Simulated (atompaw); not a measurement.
# Pseudopotential generation for arsenic: PAW (atompaw), PBE

Do these settings give a usable potential? It is generated, then checked for scattering, ghosts and hardness.

Program: atompaw 4.2.0.5. Reference atom: PBE, scalar-relativistic, spherical and spin-unpolarised. All values are calculated.

### 1 The atom and the settings

The settings as typed:

```
element                 : arsenic (As, Z = 33)
type                    : PAW
frozen core             : [Ar]
valence charge          : 15
reference configuration : 3d10 4s2 4p3
partial waves           : 4s (bound): rc 1.95 bohr; 4s channel at 0.75 Ry: rc 1.95 bohr; 4p (bound): rc 1.95 bohr; 4p channel at 0.35 Ry: rc 1.95 bohr; 3d (bound): rc 0.85 bohr; 3d channel at -2.1 Ry: rc 0.85 bohr
local potential         : bessel scheme, radius 1.75 bohr
core correction         : smooth core density matched at 1.50 bohr
augmentation charge     : sinc compensation charge, radius 1.85 bohr; PAW radius 1.95 bohr; waves and projectors: custom polynom vanderbiltortho
```

An earlier all-electron run gives the scale for the radii.

All-electron outer shells of the reference configuration (PBE, scalar-relativistic, ld1.x):

```csv
shell,level (eV),outermost node (bohr),outermost maximum (bohr)
3s,-190.31,0.25,0.52
3p,-133.68,0.22,0.52
3d,-40.65,–,0.47
4s,-14.49,0.73,1.61
4p,-5.19,0.78,2.00
```

### 2 Generation

Contents of As.input:

```
As 33
GGA-PBE scalarrelativistic loggrid 1500 logderivrange -5 5 251
4 4 3 0 0 0
4 1 3
0 0 0
c
c
c
v
c
c
v
v
2
1.95 1.85 1.75 1.50
y
0.75
n
y
0.35
n
y
-2.1
n
custom polynom vanderbiltortho sinc
bessel
1.95
1.95
1.95
1.95
0.85
0.85
PWSCFOUT
UPFDX 0.0125d0 UPFXMIN -7.d0 UPFZMESH 33.d0
END
```

On the command line:

```
$ atompaw < As.input > As.log
```

What the program wrote to the file As (summary file):

```text
 Completed calculations for As (AE)

 Exchange-correlation type: GGA, Perdew-Burke-Ernzerhof

 Radial integration grid is logarithmic 
 r0 =   2.5579037E-04 h =   8.4410822E-03   n =      1500 rmax =   8.0000000E+01

 Scalar relativistic calculation

 AEatom converged in  44 iterations
   nz     =  33.00
   delta  =       9.973323633594E-17

 All Electron Orbital energies:         
  n  l      occupancy      energy
  1  0      2.0000000E+00 -8.6136952E+02
  2  0      2.0000000E+00 -1.0927484E+02
  3  0      2.0000000E+00 -1.3987206E+01
  4  0      2.0000000E+00 -1.0653065E+00
  2  1      6.0000000E+00 -9.5816696E+01
  3  1      6.0000000E+00 -9.8251152E+00
  4  1      3.0000000E+00 -3.8182663E-01
  3  2      1.0000000E+01 -2.9873931E+00

 Total energy
   Total                    :    -4521.61307781470441

 ---
 Completed calculations for As (SC)

 Exchange-correlation type: GGA, Perdew-Burke-Ernzerhof

 Radial integration grid is logarithmic 
 r0 =   2.5579037E-04 h =   8.4410822E-03   n =      1500 rmax =   8.0000000E+01

 Scalar relativistic calculation

 SCatom converged in   2 iterations
   nz     =  33.00
   delta  =       8.498876756854E-17

 Valence Electron Orbital energies:         
  n  l      occupancy      energy
   4  0      2.0000000E+00 -1.0653065E+00
   4  1      3.0000000E+00 -3.8182663E-01
   3  2      1.0000000E+01 -2.9873931E+00

 Total energy
   Total                    :    -4521.61307781437154
   Valence                  :     -356.42937347159125

 PAW parameters: 
       lmax =            2
         rc =    1.9499866293751995     
        irc =         1060
   rc_shape =    1.8536732446462088     
    rc_vloc =    1.7621163291561448     
    rc_core =    1.5009672494739563     
   Vloc: truncated form - Vps(r)=A.sin(qr)/r for r<rc
   Projector type: polynomial pseudization + Vanderbilt ortho.
   Sinc^2 compensation charge shape zeroed at   1.8537E+00

 Number of basis functions     6
 No.   n  nodes  l      Energy         Cp coeff         Occ
  1    4    3    0   -0.1065307E+01  0.3059738E+03  0.2000000E+01
  2  999    4    0    0.7500000E+00  0.9562314E+01  0.0000000E+00
  3    4    2    1   -0.3818266E+00  0.4568764E+04  0.3000000E+01
  4  999    3    1    0.3500000E+00  0.1096178E+04  0.0000000E+00
  5    3    0    2   -0.2987393E+01 -0.7489878E+01  0.1000000E+02
  6  999    1    2   -0.2100000E+01 -0.1347374E+02  0.0000000E+00

 Eigenvalues of overlap operator (in the basis of projectors):
    1        3.83810968E-02
    2        7.78933464E-01
    3        1.42900659E+00
    4        3.39538126E+01
    5        1.49913810E+02
    6        1.17486199E+03

 Orbital leakage outside PAW augmentation regions
   orb  is_core?  %out_of_sphere
   1 0    T          -0.00
   2 0    T           0.00
   3 0    T           0.01
   4 0    F          43.59
   2 1    T           0.00
   3 1    T           0.03
   4 1    F          67.99
   3 2    F           0.64

 Summary of PAW energies
   Total valence energy     :   -356.42938672683727
   Smooth energy            :    142.54394780385329
   One center               :   -498.97333453069052
   Smooth kinetic           :    139.79336070863809
   Vloc energy              :     14.55830079242589
   Smooth exch-corr         :    -17.49087998726291
   One-center xc            :   -149.72065477805248
```

Wall time 4.7 s (1 thread of AMD EPYC 9R45, shared host).

All-electron and pseudo partial waves u(r) = r·R(r), from the program's wave files:

| r (bohr) | 3d AE | 3d PS |
| --- | --- | --- |
| 0.075 | 0.1018 | 0.0078 |
| 0.150 | 0.4100 | 0.0588 |
| 0.225 | 0.7430 | 0.1796 |
| 0.300 | 0.9939 | 0.3690 |
| 0.375 | 1.1414 | 0.5978 |
| 0.450 | 1.1996 | 0.8181 |
| 0.525 | 1.1930 | 0.9818 |
| 0.600 | 1.1449 | 1.0594 |
| 0.675 | 1.0731 | 1.0520 |
| 0.750 | 0.9894 | 0.9876 |
| 0.825 | 0.9019 | 0.9019 |
| 0.900 | 0.8152 | 0.8152 |
| 0.975 | 0.7323 | 0.7323 |
| 1.050 | 0.6548 | 0.6548 |
| 1.125 | 0.5833 | 0.5833 |
| 1.200 | 0.5183 | 0.5183 |
| 1.275 | 0.4595 | 0.4595 |
| 1.350 | 0.4068 | 0.4068 |
| 1.425 | 0.3596 | 0.3596 |
| 1.500 | 0.3177 | 0.3177 |
| 1.575 | 0.2804 | 0.2804 |
| 1.650 | 0.2473 | 0.2473 |
| 1.725 | 0.2179 | 0.2179 |
| 1.800 | 0.1920 | 0.1920 |
| 1.875 | 0.1690 | 0.1690 |
| 1.950 | 0.1487 | 0.1487 |

### 3 Logarithmic derivatives

Taken from the files of the generation run. The phase is arctan(r·u′/u) with u = r·R, unwrapped, with energies in Ry. A pole is an energy at which the radial function vanishes at the test radius. The pseudo phase is shifted by a multiple of π to meet the all-electron one at the reference energy. Levels narrower than the energy grid can be missing from the poles. The last column is the largest difference on the grid between −1 and +1 Ry.

| channel | radius (bohr) | reference (Ry) | poles AE | poles PS | window around the reference with phases within 0.05 rad (Ry) | largest difference near zero (rad) |
| --- | --- | --- | --- | --- | --- | --- |
| s | 1.95 | -1.07 | 1.70 | 1.70 | the whole range | 0.000 |
| p | 1.95 | -0.38 | 3.32 | 3.31 | the whole range | 0.000 |
| d | 1.95 | -2.99 | -2.91 | -2.91 | the whole range | 0.006 |

Phases (rad) along the scan:

| E (Ry) | d AE | d PS | s AE | s PS |
| --- | --- | --- | --- | --- |
| -5.00 | 1.335 | 1.335 | 1.272 | 1.272 |
| -4.52 | 1.318 | 1.318 | 1.244 | 1.244 |
| -4.04 | 1.294 | 1.294 | 1.207 | 1.207 |
| -3.56 | 1.244 | 1.244 | 1.156 | 1.156 |
| -3.08 | 0.394 | 0.394 | 1.081 | 1.081 |
| -2.60 | -1.767 | -1.767 | 0.958 | 0.957 |
| -2.12 | -1.834 | -1.834 | 0.728 | 0.728 |
| -1.64 | -1.875 | -1.875 | 0.251 | 0.251 |
| -1.16 | -1.917 | -1.917 | -0.493 | -0.493 |
| -0.68 | -1.967 | -1.967 | -1.006 | -1.006 |
| -0.20 | -2.034 | -2.034 | -1.255 | -1.255 |
| 0.28 | -2.132 | -2.131 | -1.388 | -1.388 |
| 0.76 | -2.289 | -2.285 | -1.471 | -1.471 |
| 1.24 | -2.565 | -2.555 | -1.528 | -1.528 |
| 1.72 | -3.055 | -3.029 | -1.572 | -1.572 |
| 2.20 | -3.660 | -3.625 | -1.609 | -1.609 |
| 2.68 | -4.079 | -4.051 | -1.641 | -1.641 |
| 3.16 | -4.311 | -4.289 | -1.671 | -1.672 |
| 3.64 | -4.446 | -4.428 | -1.701 | -1.703 |
| 4.12 | -4.534 | -4.517 | -1.732 | -1.736 |
| 4.60 | -4.595 | -4.579 | -1.767 | -1.775 |

### 4 Plane-wave convergence, by spherical Bessel functions

This step uses the generator's waves and projectors in a separate script. Basis: spherical Bessel functions vanishing at 20 bohr, q² up to the cutoff; potential fixed at the reference.

All-electron valence levels (Ry): 4s -1.0653, 4p -0.3818, 3d -2.9874. The lowest levels of each channel (Ry) by cutoff; the last column sums, over occupied levels, occupation times the distance from the level at 400 Ry. A positive value at high cutoff is not a bound level.

| cutoff (Ry) | s #1 | p #1 | d #1 | f #1 | Σ f·Δε (mRy) |
| --- | --- | --- | --- | --- | --- |
| 8 | -1.0584 | -0.3808 | 0.0585 | 0.1125 | 30475.0 |
| 25 | -1.0652 | -0.3818 | 0.0372 | 0.1125 | 30245.6 |
| 50 | -1.0653 | -0.3818 | -1.2540 | 0.1125 | 17333.6 |
| 100 | -1.0653 | -0.3818 | -2.9101 | 0.1125 | 772.9 |
| 180 | -1.0653 | -0.3818 | -2.9825 | 0.1125 | 48.7 |
| 230 | -1.0653 | -0.3818 | -2.9866 | 0.1125 | 7.5 |
| 400 | -1.0653 | -0.3818 | -2.9873 | 0.1125 | 0.0 |

The sum stays within 10 mRy from 230 Ry and within 1 mRy only somewhere over 300 Ry. The sum leaves out empty levels, which can need more. Ghost test: no level below the all-electron spectrum of its channel (s, p, d, f tested).

### 5 Results

```
                                                quantity                     value
               cutoffs for 10 and 1 mRy, occupied levels    230 Ry and over 300 Ry
                                            bound ghosts                none found
largest phase difference near zero energy, channels read                 0.006 rad
         lowest eigenvalue of the overlap (Bessel basis)                 0.261 (s)
        share of valence orbitals outside the PAW sphere  4s 44 %, 4p 68 %, 3d 1 %
                                                UPF file                   written
```

**Reading.** The potential is very hard: the looser tolerance needs 230 Ry. The tighter tolerance needs over 300 Ry, and converged work needs a cutoff nearer that. The slowest occupied level is 3d: taken alone it needs 230 Ry to come within 1 mRy, against 15 Ry for 4s. No bound ghost shows below the valence levels. Near zero energy the phases of the channels with partial waves agree within 0.006 rad. All of this concerns the isolated atom, not yet a solid.
